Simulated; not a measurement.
# NaLiTi: a trial structure relaxed, part 2 of 4

Where does NaLiTi go from the start given, KZnP type (P6_3/mmc, No. 194)?

DFT PBE, scalar-relativistic, plane waves, PAW.

### Step 3. Coarse relaxation (candidate A)

Contents of input.yaml:

```yaml
crystal:
  lattice:
    - [3.5912491448, 0.0, 0.0]
    - [-1.7956245724, 3.1101129907, 0.0]
    - [0.0, 0.0, 8.9034917774]
  atoms:
    - { symbol: Na, position: [0.0, 0.0, 0.0] }
    - { symbol: Na, position: [0.0, 0.0, 0.5] }
    - { symbol: Li, position: [0.3333333333, 0.6666666667, 0.75] }
    - { symbol: Li, position: [0.6666666667, 0.3333333333, 0.25] }
    - { symbol: Ti, position: [0.3333333333, 0.6666666667, 0.25] }
    - { symbol: Ti, position: [0.6666666667, 0.3333333333, 0.75] }
basis:
  ecutwfc: 420
kpoints:
  mp_grid: { grid: [6, 6, 2] }
hamiltonian:
  xc: pbe
scf:
  occupations: { method: gaussian, width: 0.1 }
  lower_state_search: "off"
output:
  forces: true
  stress: true
  eigenvalues: true
relax:
  adjacent_minimum: "off"
  f_tol: 0.04
  max_steps: 70
  cell: { stress_tol: 0.4 }
```

Started as:

```console
> dft run input.yaml --threads 1 --pin off --max-ram 2560MiB --backend cpu --events-out ev --progress --plain --runs-dir out
```

Output:

```text
Warning: RAYON_NUM_THREADS=1 ignored (pool sized by the plan → 1); use --threads N
Engine: dft, aarch64-unknown-linux-gnu
Pseudopotentials: kind: paw
Pseudopotential: Na, paw, valence charge 9, recommended cutoff 420 eV (normal), Na.paw
Pseudopotential: Li, paw, valence charge 3, recommended cutoff 420 eV (normal), Li.paw
Pseudopotential: Ti, paw, valence charge 12, recommended cutoff 420 eV (normal), Ti.paw
Functional definition: PBE
  parameter kappa = 0.804
  parameter beta = 0.06672455060314922
  exchange = pbe_x(kappa = kappa, mu = beta*pi^2/3)
  correlation = pbe_c(beta = beta)
Crystal: 6 atoms, lattice volume = 99.445 Å³
Basis set: ecut = 420 eV, 1937 PW (Γ), exchange–correlation on 50×50×120 points (8 copies of the dense FFT grid, shifted against one another)
Bands: 30, of which v1, the nominal top of the filled ones, is band 24 counted from 1 (23 counted from 0)
Symmetry: 24 space group operations
Space group: P63/mmc (ITA 194), of the structure as read, at distance tolerance 4.6e-5 Å
k-points: 14 of 72
Non-local potential: Na, projectors of the file, l = 0: 3, l = 1: 2, l = 2: 1
Non-local potential: Li, projectors of the file, l = 0: 3, l = 1: 2, l = 2: 1
Non-local potential: Ti, projectors of the file, l = 0: 3, l = 1: 2, l = 2: 3, l = 3: 1
PAW form: soft (Blöchl's): semilocal exchange-correlation on the pseudo side does not see the compensation charge
PAW one-centre angular grid: Na, 110 points (default); XC on 64 Gauss nodes
PAW one-centre angular grid: Li, 110 points (default); XC on 64 Gauss nodes
PAW one-centre angular grid: Ti, 590 points (default); XC on 64 Gauss nodes
Initial density: superposition of atomic densities (neutral atoms: chi_scale 0, normalization atom), corrected by the library's trained network
Initial wavefunctions: pseudopotential atomic-orbital guess
Functional: x = pbe(κ = 0.804, μ = 0.2195149727645171), c = pbe(β = 0.06672455060314922)
SCF iter   1: F=—  HF=-8371.800857 eV  |F-HF|=—  |Δ(HF+E_count)|=         —  Δρ=1.19e-2  dr2=1.04e-1  ethr=1.77e-3  ⟨swp⟩=4.9  Hψ=1642  notcnv=0
preconditioner: auto → Resta (q_TF=auto, 2.416 Å⁻¹)  ε∞=42.0  [insulator: Δε(μ)=0.119 eV  Ē_g=2.016 eV  σ=0.100 eV  W_gap=0.51  n_scr=24 (ndim 8)  ℏωp=12.9 eV  f_vac=0.000  D(μ)=3.05/eV (n_scr^D=24)  ε∞_Penn≈42.0]
SCF iter   2: F=—  HF=-8371.774913 eV  |F-HF|=—  |Δ(HF+E_count)|=   2.59e-2  Δρ=4.58e-3  dr2=1.50e-2  ethr=2.17e-4  ⟨swp⟩=2.0  Hψ=618  notcnv=0  defer=5
preconditioner: auto → Kerker (q_TF=auto, 2.416 Å⁻¹)  [metal: Δε(μ)=0.115 eV  Ē_g=2.047 eV  σ=0.100 eV  W_gap=0.50  n_scr=24 (ndim 8)  ℏωp=12.9 eV  f_vac=0.000  D(μ)=3.28/eV (n_scr^D=24)]
SCF iter   3: F=—  HF=-8371.771868 eV  |F-HF|=—  |Δ(HF+E_count)|=   3.05e-3  Δρ=1.41e-3  dr2=2.69e-3  ethr=3.13e-5  ⟨swp⟩=2.0  Hψ=465  notcnv=0  defer=5
SCF iter   4: F=—  HF=-8371.771452 eV  |F-HF|=—  |Δ(HF+E_count)|=   4.17e-4  Δρ=5.12e-4  dr2=4.69e-4  ethr=5.60e-6  ⟨swp⟩=2.0  Hψ=496  notcnv=0  defer=5
SCF iter   5: F=—  HF=-8371.771335 eV  |F-HF|=—  |Δ(HF+E_count)|=   1.17e-4  Δρ=1.30e-4  dr2=2.23e-5  ethr=9.77e-7  ⟨swp⟩=2.0  Hψ=499  notcnv=0  defer=5
SCF iter   6: F=—  HF=-8371.771460 eV  |F-HF|=—  |Δ(HF+E_count)|=   1.25e-4  Δρ=4.13e-5  dr2=1.40e-6  ethr=4.64e-8  ⟨swp⟩=2.0  Hψ=505  notcnv=0  defer=5
SCF iter   7: F=—  HF=-8371.771460 eV  |F-HF|=—  |Δ(HF+E_count)|=   2.60e-7  Δρ=1.09e-5  dr2=1.43e-7  ethr=2.91e-9  ⟨swp⟩=2.9  Hψ=767  notcnv=0  defer=5
SCF iter   8: F=-8371.771460 eV  HF=-8371.771460 eV  |F-HF|=1.99e-8  |Δ(HF+E_count)|=   2.34e-8  Δρ=4.81e-6  dr2=3.26e-8  ethr=2.08e-10  ⟨swp⟩=4.7  Hψ=1223  notcnv=0
SCF 1 converged in 8 iterations: F = -8371.771460 eV  dr2 = 3.26e-8
relax step   1: F+E_penalty+E_count = -8371.77146033 eV  Δ(F+E_penalty+E_count) = +0.000e0 eV  max|allowed force component| = 1.850e-16 eV/Å  Δτ_max = 0.0000 Å  P = +15.426 GPa  Ω = 99.445 Å³  (8 SCF iters, dr2 threshold 1.00e-7 eV, accepted)
Crystal: 6 atoms, lattice volume = 112.105 Å³
Basis set: ecut = 420 eV, 2191 PW (Γ), exchange–correlation on 50×50×120 points (8 copies of the dense FFT grid, shifted against one another)
Initial density: handed on by an earlier stage of this run
Initial wavefunctions: those handed on with the density
iter 1 solved again at ethr=2.58e-4 eV; its pass at ethr=3.10e-3 eV (dr2=1.24e-1 eV) is discarded
SCF iter   1: F=—  HF=-8372.711742 eV  |F-HF|=—  |Δ(HF+E_count)|=         —  Δρ=6.35e-3  dr2=1.20e-1  ethr=2.58e-4  ⟨swp⟩=1.0  Hψ=2019  notcnv=0
preconditioner: auto → Kerker (q_TF=auto, 2.369 Å⁻¹)  [metal: Δε(μ)=0.030 eV  Ē_g=1.891 eV  σ=0.100 eV  W_gap=0.17  n_scr=36 (ndim 8)  ℏωp=12.1 eV  f_vac=0.000  D(μ)=7.53/eV (n_scr^D=82)]
SCF iter   2: F=—  HF=-8372.694744 eV  |F-HF|=—  |Δ(HF+E_count)|=   1.70e-2  Δρ=2.98e-3  dr2=3.66e-2  ethr=2.51e-4  ⟨swp⟩=2.0  Hψ=520  notcnv=0
SCF iter   3: F=—  HF=-8372.686094 eV  |F-HF|=—  |Δ(HF+E_count)|=   8.65e-3  Δρ=1.28e-3  dr2=7.63e-3  ethr=7.62e-5  ⟨swp⟩=2.0  Hψ=477  notcnv=0
SCF iter   4: F=—  HF=-8372.683828 eV  |F-HF|=—  |Δ(HF+E_count)|=   2.27e-3  Δρ=4.79e-4  dr2=3.35e-4  ethr=1.59e-5  ⟨swp⟩=2.0  Hψ=504  notcnv=0
SCF iter   5: F=—  HF=-8372.684027 eV  |F-HF|=—  |Δ(HF+E_count)|=   1.99e-4  Δρ=1.81e-4  dr2=3.58e-5  ethr=6.98e-7  ⟨swp⟩=2.0  Hψ=512  notcnv=0
SCF iter   6: F=—  HF=-8372.684023 eV  |F-HF|=—  |Δ(HF+E_count)|=   4.18e-6  Δρ=5.22e-5  dr2=3.04e-6  ethr=7.46e-8  ⟨swp⟩=2.3  Hψ=580  notcnv=0
SCF iter   7: F=-8372.684024 eV  HF=-8372.684024 eV  |F-HF|=8.21e-9  |Δ(HF+E_count)|=   6.56e-7  Δρ=1.02e-5  dr2=9.75e-8  ethr=1.25e-9  ⟨swp⟩=5.9  Hψ=1784  notcnv=0
SCF 2 converged in 7 iterations: F = -8372.684024 eV  dr2 = 9.75e-8
relax step   2: F+E_penalty+E_count = -8372.68402367 eV  Δ(F+E_penalty+E_count) = -9.126e-1 eV  max|allowed force component| = 7.401e-17 eV/Å  Δτ_max = 0.0000 Å  P = +9.214 GPa  Ω = 112.105 Å³  energy of the carried Pulay correction = -7.597e-4 eV  (7 SCF iters, dr2 threshold 6.00e-7 eV, accepted)
Crystal: 6 atoms, lattice volume = 125.009 Å³
Basis set: ecut = 420 eV, 2515 PW (Γ), exchange–correlation on 50×50×120 points (8 copies of the dense FFT grid, shifted against one another)
iter 1 solved again at ethr=1.84e-4 eV; its pass at ethr=3.10e-3 eV (dr2=8.81e-2 eV) is discarded
SCF iter   1: F=—  HF=-8373.372724 eV  |F-HF|=—  |Δ(HF+E_count)|=         —  Δρ=5.54e-3  dr2=8.62e-2  ethr=1.84e-4  ⟨swp⟩=1.0  Hψ=2048  notcnv=0
preconditioner: auto → Kerker (q_TF=auto, 2.326 Å⁻¹)  [metal: Δε(μ)=0.020 eV  Ē_g=1.687 eV  σ=0.100 eV  W_gap=0.11  n_scr=36 (ndim 8)  ℏωp=11.5 eV  f_vac=0.000  D(μ)=8.68/eV (n_scr^D=94)]
SCF iter   2: F=—  HF=-8373.358512 eV  |F-HF|=—  |Δ(HF+E_count)|=   1.42e-2  Δρ=2.50e-3  dr2=2.80e-2  ethr=1.80e-4  ⟨swp⟩=1.4  Hψ=429  notcnv=0
SCF iter   3: F=—  HF=-8373.351846 eV  |F-HF|=—  |Δ(HF+E_count)|=   6.67e-3  Δρ=1.05e-3  dr2=5.89e-3  ethr=5.84e-5  ⟨swp⟩=2.0  Hψ=474  notcnv=0
SCF iter   4: F=—  HF=-8373.350138 eV  |F-HF|=—  |Δ(HF+E_count)|=   1.71e-3  Δρ=3.94e-4  dr2=2.54e-4  ethr=1.23e-5  ⟨swp⟩=2.0  Hψ=499  notcnv=0
SCF iter   5: F=—  HF=-8373.350341 eV  |F-HF|=—  |Δ(HF+E_count)|=   2.03e-4  Δρ=1.55e-4  dr2=2.91e-5  ethr=5.30e-7  ⟨swp⟩=2.0  Hψ=708  notcnv=0
SCF iter   6: F=—  HF=-8373.350337 eV  |F-HF|=—  |Δ(HF+E_count)|=   3.38e-6  Δρ=3.53e-5  dr2=1.64e-6  ethr=6.06e-8  ⟨swp⟩=3.0  Hψ=784  notcnv=0
SCF iter   7: F=-8373.350338 eV  HF=-8373.350338 eV  |F-HF|=1.39e-7  |Δ(HF+E_count)|=   3.27e-7  Δρ=1.10e-5  dr2=2.33e-7  ethr=1.25e-9  ⟨swp⟩=5.4  Hψ=1813  notcnv=0
SCF 3 converged in 7 iterations: F = -8373.350338 eV  dr2 = 2.33e-7
relax step   3: F+E_penalty+E_count = -8373.35033760 eV  Δ(F+E_penalty+E_count) = -6.663e-1 eV  max|allowed force component| = 1.850e-17 eV/Å  Δτ_max = 0.0000 Å  P = +5.084 GPa  Ω = 125.009 Å³  energy of the carried Pulay correction = -1.404e-3 eV  (7 SCF iters, dr2 threshold 6.00e-7 eV, accepted)
[... from here on, the SCF cycles and remarks between the steps are left out ...]
relax step   4: F+E_penalty+E_count = -8373.81376104 eV  Δ(F+E_penalty+E_count) = -4.634e-1 eV  max|allowed force component| = 9.252e-17 eV/Å  Δτ_max = 0.0000 Å  P = +2.950 GPa  Ω = 130.861 Å³  energy of the carried Pulay correction = -1.590e-3 eV  (7 SCF iters, dr2 threshold 6.00e-7 eV, accepted)
relax step   5: F+E_penalty+E_count = -8374.16482620 eV  Δ(F+E_penalty+E_count) = -3.511e-1 eV  max|allowed force component| = 7.401e-17 eV/Å  Δτ_max = 0.0000 Å  P = +0.383 GPa  Ω = 135.177 Å³  energy of the carried Pulay correction = -1.692e-3 eV  (7 SCF iters, dr2 threshold 6.00e-7 eV, accepted)
relax step   6: F+E_penalty+E_count = -8374.36989274 eV  Δ(F+E_penalty+E_count) = -2.051e-1 eV  max|allowed force component| = 7.401e-17 eV/Å  Δτ_max = 0.0000 Å  P = -0.613 GPa  Ω = 133.435 Å³  energy of the carried Pulay correction = -1.543e-3 eV  (7 SCF iters, dr2 threshold 6.00e-7 eV, accepted)
relax step   7: F+E_penalty+E_count = -8374.56001463 eV  Δ(F+E_penalty+E_count) = -1.901e-1 eV  max|allowed force component| = 3.701e-17 eV/Å  Δτ_max = 0.0000 Å  P = -0.728 GPa  Ω = 129.000 Å³  energy of the carried Pulay correction = -1.281e-3 eV  (6 SCF iters, dr2 threshold 6.00e-7 eV, accepted)
relax step   8: F+E_penalty+E_count = -8374.75652876 eV  Δ(F+E_penalty+E_count) = -1.965e-1 eV  max|allowed force component| = 2.621e-17 eV/Å  Δτ_max = 0.0000 Å  P = -1.387 GPa  Ω = 125.411 Å³  energy of the carried Pulay correction = -1.047e-3 eV  (6 SCF iters, dr2 threshold 6.00e-7 eV, accepted)
relax step   9: F+E_penalty+E_count = -8374.92234363 eV  Δ(F+E_penalty+E_count) = -1.658e-1 eV  max|allowed force component| = 3.701e-17 eV/Å  Δτ_max = 0.0000 Å  P = -0.665 GPa  Ω = 119.401 Å³  energy of the carried Pulay correction = -6.984e-4 eV  (7 SCF iters, dr2 threshold 6.00e-7 eV, accepted)
relax step  10: F+E_penalty+E_count = -8375.03997507 eV  Δ(F+E_penalty+E_count) = -1.176e-1 eV  max|allowed force component| = 3.701e-17 eV/Å  Δτ_max = 0.0000 Å  P = +0.196 GPa  Ω = 113.691 Å³  energy of the carried Pulay correction = -3.488e-4 eV  (7 SCF iters, dr2 threshold 6.00e-7 eV, accepted)
relax step  11: F+E_penalty+E_count = -8375.08317572 eV  Δ(F+E_penalty+E_count) = -4.320e-2 eV  max|allowed force component| = 1.850e-17 eV/Å  Δτ_max = 0.0000 Å  P = +0.679 GPa  Ω = 108.847 Å³  energy of the carried Pulay correction = -2.711e-5 eV  (7 SCF iters, dr2 threshold 6.00e-7 eV, accepted)
relax step  12: F+E_penalty+E_count = -8375.08570260 eV  Δ(F+E_penalty+E_count) = -2.527e-3 eV  max|allowed force component| = 4.510e-17 eV/Å  Δτ_max = 0.0000 Å  P = -0.216 GPa  Ω = 110.471 Å³  energy of the carried Pulay correction = -1.200e-4 eV  (6 SCF iters, dr2 threshold 6.00e-7 eV, accepted)
relax step  13: F+E_penalty+E_count = -8375.68149018 eV  Δ(F+E_penalty+E_count) = -5.958e-1 eV  max|allowed force component| = 3.739e-17 eV/Å  Δτ_max = 0.0000 Å  P = +6.027 GPa  Ω = 110.471 Å³  stress off target by 8.77e0 GPa  SCF on the basis re-selected at this cell (its energy is not comparable with the rows above)  (8 SCF iters)
relax step  14: F+E_penalty+E_count = -8376.05546421 eV  Δ(F+E_penalty+E_count) = -3.740e-1 eV  max|allowed force component| = 4.645e-17 eV/Å  Δτ_max = 0.0000 Å  P = +4.250 GPa  Ω = 114.057 Å³  energy of the carried Pulay correction = -1.972e-4 eV  (7 SCF iters, dr2 threshold 6.00e-7 eV, accepted)
relax step  15: F+E_penalty+E_count = -8376.26509646 eV  Δ(F+E_penalty+E_count) = -2.096e-1 eV  max|allowed force component| = 1.095e-16 eV/Å  Δτ_max = 0.0000 Å  P = +1.676 GPa  Ω = 121.240 Å³  energy of the carried Pulay correction = -9.001e-4 eV  (6 SCF iters, dr2 threshold 6.00e-7 eV, accepted)
relax step  16: F+E_penalty+E_count = -8376.30700016 eV  Δ(F+E_penalty+E_count) = -4.190e-2 eV  max|allowed force component| = 3.710e-17 eV/Å  Δτ_max = 0.0000 Å  P = +0.177 GPa  Ω = 126.445 Å³  energy of the carried Pulay correction = -1.389e-3 eV  (6 SCF iters, dr2 threshold 6.00e-7 eV, accepted)
relax step  17: F+E_penalty+E_count = -8376.31501789 eV  Δ(F+E_penalty+E_count) = -8.018e-3 eV  max|allowed force component| = 5.551e-17 eV/Å  Δτ_max = 0.0000 Å  P = +0.335 GPa  Ω = 126.445 Å³  stress off target by 4.01e-1 GPa  SCF on the basis re-selected at this cell (its energy is not comparable with the rows above)  (7 SCF iters)
relax step  18: F+E_penalty+E_count = -8376.31654577 eV  Δ(F+E_penalty+E_count) = -1.528e-3 eV  max|allowed force component| = 1.110e-16 eV/Å  Δτ_max = 0.0000 Å  P = +0.002 GPa  Ω = 127.981 Å³  energy of the carried Pulay correction = -5.145e-5 eV  (6 SCF iters, dr2 threshold 4.01e-7 eV, accepted)
iter 1 solved again at ethr=5.15e-8 eV; its pass at ethr=3.10e-3 eV (dr2=2.47e-5 eV) is discarded
SCF iter   1: F=—  HF=-8376.316415 eV  |F-HF|=—  |Δ(HF+E_count)|=         —  Δρ=1.45e-4  dr2=6.08e-7  ethr=5.15e-8  ⟨swp⟩=3.3  Hψ=2815  notcnv=0
preconditioner: auto → Kerker (q_TF=auto, 2.317 Å⁻¹)  [metal: Δε(μ)=0.015 eV  Ē_g=1.577 eV  σ=0.100 eV  W_gap=0.08  n_scr=22 (ndim 8)  ℏωp=11.4 eV  f_vac=0.000  D(μ)=15.35/eV (n_scr^D=224)]
SCF iter   2: F=—  HF=-8376.316538 eV  |F-HF|=—  |Δ(HF+E_count)|=   1.23e-4  Δρ=7.32e-5  dr2=1.63e-7  ethr=1.27e-9  ⟨swp⟩=2.0  Hψ=704  notcnv=0
SCF iter   3: F=—  HF=-8376.316583 eV  |F-HF|=—  |Δ(HF+E_count)|=   4.47e-5  Δρ=5.37e-6  dr2=1.39e-8  ethr=3.40e-10  ⟨swp⟩=2.2  Hψ=577  notcnv=0
iter 4 did not close the SCF: its close was put off for the readings that it lacked (scf_convergence_deferred on its scf_iter line)
SCF iter   4: F=-8376.316583 eV  HF=-8376.316583 eV  |F-HF|=2.89e-10  |Δ(HF+E_count)|=   1.64e-7  Δρ=9.44e-7  dr2=1.67e-9  ethr=2.90e-11  ⟨swp⟩=2.0  Hψ=488  notcnv=0
iter 5 did not close the SCF: its close was put off for the readings that it lacked (scf_convergence_deferred on its scf_iter line)
SCF iter   5: F=-8376.316583 eV  HF=-8376.316583 eV  |F-HF|=2.93e-10  |Δ(HF+E_count)|=  3.31e-10  Δρ=4.39e-7  dr2=2.70e-10  ethr=3.49e-12  ⟨swp⟩=2.3  Hψ=551  notcnv=0
SCF iter   6: F=-8376.316583 eV  HF=-8376.316583 eV  |F-HF|=1.27e-11  |Δ(HF+E_count)|=  3.31e-10  Δρ=1.19e-7  dr2=1.68e-11  ethr=1.00e-12  ⟨swp⟩=2.0  Hψ=1251  notcnv=0
SCF 19 converged in 6 iterations: F = -8376.316583 eV  dr2 = 1.68e-11
relax step  19: F+E_penalty+E_count = -8376.31658317 eV  Δ(F+E_penalty+E_count) = -3.740e-5 eV  max|allowed force component| = 1.095e-16 eV/Å  Δτ_max = 0.0000 Å  P = +0.000 GPa  Ω = 127.981 Å³  stress off target by 1.04e-1 GPa  SCF on the basis re-selected at this cell (its energy is not comparable with the rows above)  (6 SCF iters)
basis re-selected at this cell: Δ(F+E_penalty+E_count) = -3.740e-5 eV, ΔP = -0.002 GPa vs the last step (what re-selecting the basis moved, of the pressure what is left beyond the Pulay correction that the steps carried, after the strain that the cell walked since its last selection, with what the two solves' SCF thresholds leave and, on support functions, any second-order correction that the steps lacked; it is no measure of the basis error at this ecutwfc). This SCF's stress stands 1.04e-1 GPa from its target on what of the cell is left free (relax.cell.stress_tol is 4.00e-1 GPa) and its largest allowed force component is 1.09e-16 eV/Å (relax.f_tol is 4.00e-2 eV/Å): within both
SCF converged after 6 iterations
Free energy (F): -8376.316583 eV
Harris-Foulkes:  -8376.316583 eV  (|F-HF|=1.27e-11)
Internal energy: -8376.239812 eV  (E = F + TS)
E sigma→0 (E₀):  -8376.278198 eV
Entropy (-TS):   -0.076771 eV (-12.795 meV/atom)
Fermi energy:    5.013184 eV
--- Per-component energies (eV) ---
  E_band       = -1078.320903
  E_kinetic    = 821.455424
  E_local      = -5136.119044  (includes V_loc(G=0)·N_el)
  E_nonlocal   = 187.183340
  E_hartree    = 1929.722399
  E_xc         = -287.646427
  E_vxc        = -362.689811  (∫ρ·V_xc dr)
  E_paw        = -2664.627128  (= ΣΔE_a)
  E_vpaw       = -447.596006  (= ΣTr[D̂ρ^β])
  E_aug_tail   = 0.000254  (compensation charges beyond the density's cutoff)
  E_ewald      = -3226.208631
  E_smearing   = -0.076771  (= −TS)
  E_closure    = 0.000000  (closes the sum)
  Σ components = -8376.316583   (vs F -8376.316583, Δ=0.00e0)
--- Forces (eV/Å), atoms counted from 1 ---
  atom   1  Na     0.00000000    -0.00000000     0.00000000
  atom   2  Na     0.00000000    -0.00000000     0.00000000
  atom   3  Li     0.00000000    -0.00000000     0.00000000
  atom   4  Li    -0.00000000     0.00000000     0.00000000
  atom   5  Ti     0.00000000     0.00000000     0.00000000
  atom   6  Ti     0.00000000    -0.00000000     0.00000000
  max |Σ_I F_I| component: 3.24e-17 eV/Å
--- Stress (GPa, compression-positive) ---
        0.052430       0.000000       0.000000
        0.000000       0.052430       0.000000
        0.000000       0.000000      -0.103911
  P = ⅓ Tr σ = 0.0003 GPa (0.003 kbar)
--- Band table (eV; the first three rows and the last of 14) ---
  k-point 0: bands = ["-52.4397", "-52.4388", "-46.6788", "-46.6598", "-40.4127", "-40.4123", "-28.7041", "-28.7041", "-28.6995", "-28.6995", "-28.6735", "-28.6627", "-18.7808", "-18.5901", "-18.5901", "-18.5613", "-18.5613", "-18.5591", "0.7059", "4.1373", "4.6357", "4.8188", "4.8188", "4.9659", "4.9659", "5.2014", "5.2014", "5.6761", "5.9034", "5.9034"]
  k-point 1: bands = ["-52.4392", "-52.4392", "-46.6693", "-46.6693", "-40.4126", "-40.4126", "-28.7018", "-28.7018", "-28.7018", "-28.7018", "-28.6678", "-28.6678", "-18.6708", "-18.6708", "-18.5757", "-18.5757", "-18.5757", "-18.5757", "1.8001", "1.8001", "4.6505", "4.6505", "4.6505", "4.6505", "5.1661", "5.1661", "5.8229", "5.8229", "5.8229", "5.8229"]
  k-point 2: bands = ["-52.4397", "-52.4388", "-46.6788", "-46.6598", "-40.4127", "-40.4123", "-28.7043", "-28.7040", "-28.6997", "-28.6993", "-28.6728", "-28.6633", "-18.7806", "-18.5905", "-18.5902", "-18.5614", "-18.5613", "-18.5591", "0.9189", "4.2699", "4.5544", "4.6264", "4.8664", "4.8899", "5.0785", "5.1358", "5.1433", "5.7443", "5.9575", "6.1550"]
  k-point 13: bands = ["-52.4392", "-52.4392", "-46.6693", "-46.6693", "-40.4126", "-40.4126", "-28.7025", "-28.7025", "-28.7022", "-28.7022", "-28.6672", "-28.6672", "-18.6706", "-18.6706", "-18.5768", "-18.5768", "-18.5761", "-18.5761", "3.3557", "3.3557", "3.9357", "3.9357", "4.3270", "4.3270", "5.3500", "5.3500", "5.3949", "5.3949", "5.9624", "5.9624"]
--- Relaxed structure (16 steps of the walk, 16 accepted, 3 SCFs on fresh bases) ---
  F+E_penalty+E_count = -8376.31658317 eV   max|allowed force component| = 1.095e-16 eV/Å   (the final SCF, on the basis selected at the relaxed cell)
  cell:  # Å, volume = 127.9808 Å³
    - [5.068615364641102, 0.0, 0.0]
    - [-2.534307682320551, 4.38954966779132, 0.0]
    - [0.0, 0.0, 5.752219887965745]
  atoms:
    - { symbol: Na, position: [3.865891726276592e-34, 1.0589563658545701e-34, -2.727368282628001e-35] }
    - { symbol: Na, position: [3.497442343270617e-34, 5.622682023776041e-35, 0.5] }
    - { symbol: Li, position: [0.3333333333333333, 0.6666666666666666, 0.75] }
    - { symbol: Li, position: [0.6666666666666666, 0.3333333333333333, 0.25] }
    - { symbol: Ti, position: [0.3333333333333333, 0.6666666666666666, 0.25] }
    - { symbol: Ti, position: [0.6666666666666666, 0.3333333333333333, 0.75] }
```

Run time: 62 s. Hardware: 1 thread of Arm Neoverse V1, shared host; peak memory 0.4 GiB.

The steps of the relaxation:

| step | E - E(step 1) (eV/cell) | largest force component (eV/Å) | pressure (GPa) | volume (Å³) |
| --- | --- | --- | --- | --- |
| 1 | 0.0000 | 0.0000 | 15.43 | 99.44 |
| 2 | -0.9126 | 0.0000 | 9.21 | 112.11 |
| 3 | -1.5789 | 0.0000 | 5.08 | 125.01 |
| 4 | -2.0423 | 0.0000 | 2.95 | 130.86 |
| 5 | -2.3934 | 0.0000 | 0.38 | 135.18 |
| 6 | -2.5984 | 0.0000 | -0.61 | 133.43 |
| 7 | -2.7886 | 0.0000 | -0.73 | 129.00 |
| 8 | -2.9851 | 0.0000 | -1.39 | 125.41 |
| 9 | -3.1509 | 0.0000 | -0.67 | 119.40 |
| 10 | -3.2685 | 0.0000 | 0.20 | 113.69 |
| 11 | -3.3117 | 0.0000 | 0.68 | 108.85 |
| 12 | -3.3142 | 0.0000 | -0.22 | 110.47 |
| 13 | -3.9100 | 0.0000 | 6.03 | 110.47 |
| 14 | -4.2840 | 0.0000 | 4.25 | 114.06 |
| 15 | -4.4936 | 0.0000 | 1.68 | 121.24 |
| 16 | -4.5355 | 0.0000 | 0.18 | 126.45 |
| 17 | -4.5436 | 0.0000 | 0.33 | 126.45 |
| 18 | -4.5451 | 0.0000 | 0.00 | 127.98 |
| 19 | -4.5451 | 0.0000 | 0.00 | 127.98 |

Step 1 is the start. Steps 13, 17, 19 each repeat the geometry before them on a plane-wave basis chosen anew, so the energy can jump there without any move.

|  | before | after | change |
| --- | --- | --- | --- |
| a (Å) | 3.591 | 5.069 | +41.1 % |
| b (Å) | 3.591 | 5.069 | +41.1 % |
| c (Å) | 8.903 | 5.752 | -35.4 % |
| volume (Å³/atom) | 16.57 | 21.33 | +28.7 % |
| shortest distance (Å) | 2.073 | 2.876 | +38.7 % |
| space group (0.01 Å) | P6_3/mmc | P6_3/mmc | same |

The run keeps the 24 symmetry operations of the start, so it could not have lowered the symmetry.

(Continued in part 3 of 4.)
